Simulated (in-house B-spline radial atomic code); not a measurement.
# Cs⁵¹⁺: excited configurations

Wanted: excitation energies of Cs⁵¹⁺ as differences of total energies (ΔSCF).

The numbers are computed with in-house B-spline radial atomic code version 1 (Dirac-Hartree-Fock, average of configuration, Fermi nucleus, basis-set limit), except any that are marked as measured or tabulated.

## (1) What is computed

```
element       : caesium (Z = 55)
charge        : +51
electrons     : 4
configuration : [He] 2s2
Hamiltonian   : Dirac-Coulomb
nucleus       : Fermi, rms radius 4.804 fm
```

Outer shells as boxes (Hund's rule):

[He] 2s2
```
[He] core
2s [↑↓]
```

Settings, as recorded:

```ini
Z = 55
electrons = 4.0
configuration = [He] 2s2
hamiltonian = dirac
method = hf
spin_polarised = False
nucleus = fermi
rms_radius = 4.8041
mass_number = 133
atomic_mass = 132.905451958
speed_of_light = 137.035999084
```

This reference run was done before. Its total energy is -3863.636292 hartree, and its levels are (the highest eight at most):

```
orbital  occupation  energy (eV)  <r> (bohr)
  1s1/2           2     -41344.3     0.02595
  2s1/2           2     -9988.10      0.1056
```

## (2) Run with [He] 2s1 6f1

The settings differ from step 1 so:

```diff
@@ -2,3 +2,3 @@
 electrons = 4.0
-configuration = [He] 2s2
+configuration = [He] 2s1 6f1
 hamiltonian = dirac
```

Results of the run (chosen fields of its result record, rounded):

```text
{
  "status": "converged",
  "iterations": 6,
  "energy [hartree]": {"total": -3534.30500518, "kinetic": 3860.30807831, "nuclear": -7458.3841974, "coulomb": 101.514226335, "exact_exchange": -37.7431124213},
  "breit [hartree]": {"gaunt": 2.540308, "retardation": -0.02955247, "frequency_dependence": 0.001948331},
  "qed [hartree]": {"self_energy": 4.225044, "uehling": -0.6131598, "wichmann_kroll": 0.01496404},
  "recoil [hartree]": 0.01458818,
  "total_with_corrections [hartree]": -3528.15086503,
  "orbitals [hartree, bohr; first row names the columns]": [
    ["name", "occ", "eps", "<r>"],
    ["1s1/2", 2.0, -1529.3206, 0.02595],
    ["2s1/2", 1.0, -374.17961, 0.10505],
    ["6f5/2", 0.42857, -37.756801, 0.91661],
    ["6f7/2", 0.57143, -37.680159, 0.91885]
  ],
  "sum_r [bohr^k]": {"-1": 135.6116, "1": 1.074842, "2": 0.9699646},
  "energy_minus_base [hartree]": 329.331287,
  "energy_minus_base_with_corrections [hartree]": 328.828194
}
```

Run time: 0.17 s. Hardware: 1 thread, shared host.

energy_minus_base is the energy less that of the reference run.

## (3) Run with [He] 2s1 4d1

The settings differ from step 2 so:

```diff
@@ -2,3 +2,3 @@
 electrons = 4.0
-configuration = [He] 2s1 6f1
+configuration = [He] 2s1 4d1
 hamiltonian = dirac
```

Results of the run:

```text
{
  "status": "converged",
  "iterations": 6,
  "energy [hartree]": {"total": -3581.97023586, "kinetic": 3908.99353423, "nuclear": -7560.08499829, "coulomb": 106.918323926, "exact_exchange": -37.7970957349},
  "breit [hartree]": {"gaunt": 2.543581, "retardation": -0.03027577, "frequency_dependence": 0.002103472},
  "qed [hartree]": {"self_energy": 4.225271, "uehling": -0.6131171, "wichmann_kroll": 0.01496303},
  "recoil [hartree]": 0.01478492,
  "total_with_corrections [hartree]": -3575.81292533,
  "orbitals [hartree, bohr; first row names the columns]": [
    ["name", "occ", "eps", "<r>"],
    ["1s1/2", 2.0, -1527.4728, 0.025951],
    ["2s1/2", 1.0, -372.52513, 0.10509],
    ["4d3/2", 0.4, -85.700497, 0.39648],
    ["4d5/2", 0.6, -85.163555, 0.39957]
  ],
  "sum_r [bohr^k]": {"-1": 137.4607, "1": 0.5553306, "2": 0.1964808},
  "energy_minus_base [hartree]": 281.666056,
  "energy_minus_base_with_corrections [hartree]": 281.166133
}
```

Run time: 0.19 s. Hardware: 1 thread, shared host.

Radial density 4πr²n(r) and radial functions P(r) = rR(r):

```
r (bohr)      4πr²n    2s1/2    4d5/2
 0.00177      5.520   0.5790   0.0000
 0.00251      9.649   0.7629   0.0001
 0.00357      16.37   0.9878   0.0004
 0.00507      26.37   1.2408   0.0010
 0.00720      39.60   1.4919   0.0027
  0.0102      53.74   1.6738   0.0071
  0.0145      63.41   1.6745   0.0186
  0.0207      60.83   1.3237   0.0479
  0.0293      43.91   0.4900   0.1149
  0.0417      22.34  -0.8532   0.2608
  0.0592      11.79  -2.3289   0.5311
  0.0842      11.96  -3.2105   0.9269
   0.120      9.744  -2.8489   1.2461
   0.170      3.449  -1.5782   0.9773
   0.241     0.3039  -0.4755  -0.2496
   0.343      2.725  -0.0606  -1.6397
   0.488      2.523  -0.0023  -1.5932
   0.693     0.3048   0.0000  -0.5575
   0.984   0.003230   0.0000  -0.0578
    1.40  1.217e-06   0.0000  -0.0011
```

Clear maxima of the radial density (full grid of the record): 0.017, 0.084, 0.41 bohr.

## (4) Configuration [He] 2s1 5s1

The settings differ from step 3 so:

```diff
@@ -2,3 +2,3 @@
 electrons = 4.0
-configuration = [He] 2s1 4d1
+configuration = [He] 2s1 5s1
 hamiltonian = dirac
```

Results of the run:

```text
{
  "status": "converged",
  "iterations": 12,
  "energy [hartree]": {"total": -3552.84502024, "kinetic": 3881.8430688, "nuclear": -7499.98048956, "coulomb": 103.118470057, "exact_exchange": -37.8260695359},
  "breit [hartree]": {"gaunt": 2.555328, "retardation": -0.03177947, "frequency_dependence": 0.00207785},
  "qed [hartree]": {"self_energy": 4.242364, "uehling": -0.6154533, "wichmann_kroll": 0.01501923},
  "recoil [hartree]": 0.01466471,
  "total_with_corrections [hartree]": -3546.66279906,
  "orbitals [hartree, bohr; first row names the columns]": [
    ["name", "occ", "eps", "<r>"],
    ["1s1/2", 2.0, -1528.7535, 0.025951],
    ["2s1/2", 1.0, -372.52805, 0.10629],
    ["5s1/2", 1.0, -57.517657, 0.69121]
  ],
  "sum_r [bohr^k]": {"-1": 136.368, "1": 0.8494074, "2": 0.5525204},
  "energy_minus_base [hartree]": 310.791272,
  "energy_minus_base_with_corrections [hartree]": 310.31626
}
```

It took 0.14 s on 1 thread, shared host.

## (5) Configuration [He] 2s1 5g1

The settings differ from step 4 so:

```diff
@@ -2,3 +2,3 @@
 electrons = 4.0
-configuration = [He] 2s1 5s1
+configuration = [He] 2s1 5g1
 hamiltonian = dirac
```

Results of the run:

```text
{
  "status": "converged",
  "iterations": 6,
  "energy [hartree]": {"total": -3550.78570084, "kinetic": 3876.72485781, "nuclear": -7493.18960639, "coulomb": 103.418162056, "exact_exchange": -37.7391143182},
  "breit [hartree]": {"gaunt": 2.540126, "retardation": -0.02950858, "frequency_dependence": 0.001945824},
  "qed [hartree]": {"self_energy": 4.225057, "uehling": -0.6131636, "wichmann_kroll": 0.01496413},
  "recoil [hartree]": 0.01465621,
  "total_with_corrections [hartree]": -3544.63162431,
  "orbitals [hartree, bohr; first row names the columns]": [
    ["name", "occ", "eps", "<r>"],
    ["1s1/2", 2.0, -1528.6881, 0.02595],
    ["2s1/2", 1.0, -373.53676, 0.10504],
    ["5g7/2", 0.44444, -54.23726, 0.52615],
    ["5g9/2", 0.55556, -54.158852, 0.52744]
  ],
  "sum_r [bohr^k]": {"-1": 136.2445, "1": 0.6838099, "2": 0.3177518},
  "energy_minus_base [hartree]": 312.850591,
  "energy_minus_base_with_corrections [hartree]": 312.347434
}
```

It took 0.17 s on 1 thread, shared host.

## (6) [He] 2s1 3d1

The settings differ from step 5 so:

```diff
@@ -2,3 +2,3 @@
 electrons = 4.0
-configuration = [He] 2s1 5g1
+configuration = [He] 2s1 3d1
 hamiltonian = dirac
```

Results of the run:

```text
{
  "status": "converged",
  "iterations": 6,
  "energy [hartree]": {"total": -3648.44047036, "kinetic": 3976.3040591, "nuclear": -7701.28840427, "coulomb": 114.462608838, "exact_exchange": -37.9187340338},
  "breit [hartree]": {"gaunt": 2.548617, "retardation": -0.03131848, "frequency_dependence": 0.002255669},
  "qed [hartree]": {"self_energy": 4.2252, "uehling": -0.6130348, "wichmann_kroll": 0.01496105},
  "recoil [hartree]": 0.01505929,
  "total_with_corrections [hartree]": -3642.27873038,
  "orbitals [hartree, bohr; first row names the columns]": [
    ["name", "occ", "eps", "<r>"],
    ["1s1/2", 2.0, -1524.9023, 0.025951],
    ["2s1/2", 1.0, -370.24254, 0.10521],
    ["3d3/2", 0.4, -152.6109, 0.197],
    ["3d5/2", 0.6, -151.3418, 0.19953]
  ],
  "sum_r [bohr^k]": {"-1": 140.0281, "1": 0.3556264, "2": 0.06000777},
  "energy_minus_base [hartree]": 215.195821,
  "energy_minus_base_with_corrections [hartree]": 214.700328
}
```

Run time: 0.15 s. Hardware: 1 thread, shared host.

## (7) All configurations in order

| net move | configuration | energy above the reference (eV) | with Breit, QED, recoil (eV) | largest <r> (bohr) |
| --- | --- | --- | --- | --- |
| 2s → 3d | [He] 2s1 3d1 | 5855.78 | 5842.29 | 0.200 |
| 2s → 4d | [He] 2s1 4d1 | 7664.52 | 7650.92 | 0.400 |
| 2s → 5s | [He] 2s1 5s1 | 8457.06 | 8444.14 | 0.691 |
| 2s → 5g | [He] 2s1 5g1 | 8513.10 | 8499.41 | 0.527 |
| 2s → 6f | [He] 2s1 6f1 | 8961.56 | 8947.87 | 0.919 |

Quantum defects of the promoted electron, δ = n − ζ/√(−2ε) with ζ = 52 and ε its orbital energy in hartree:

| promotion | δ |
| --- | --- |
| 2s → 3d | 0.016 |
| 2s → 4d | 0.021 |
| 2s → 5s | 0.152 |
| 2s → 5g | 0.005 |
| 2s → 6f | 0.013 |

**Reading.** The lowest of them is 2s → 3d at 5855.78 eV and the highest 2s → 6f at 8961.56 eV. Of those tabulated, the defect is largest for 5s (0.15) and least for 5g (0.01); at this charge much of the defect is relativistic. Two partly filled shells share a symmetry and can mix in the average, which may lower the energy, for: 2s → 5s. These are averages over configurations, without correlation, not spectroscopic levels.
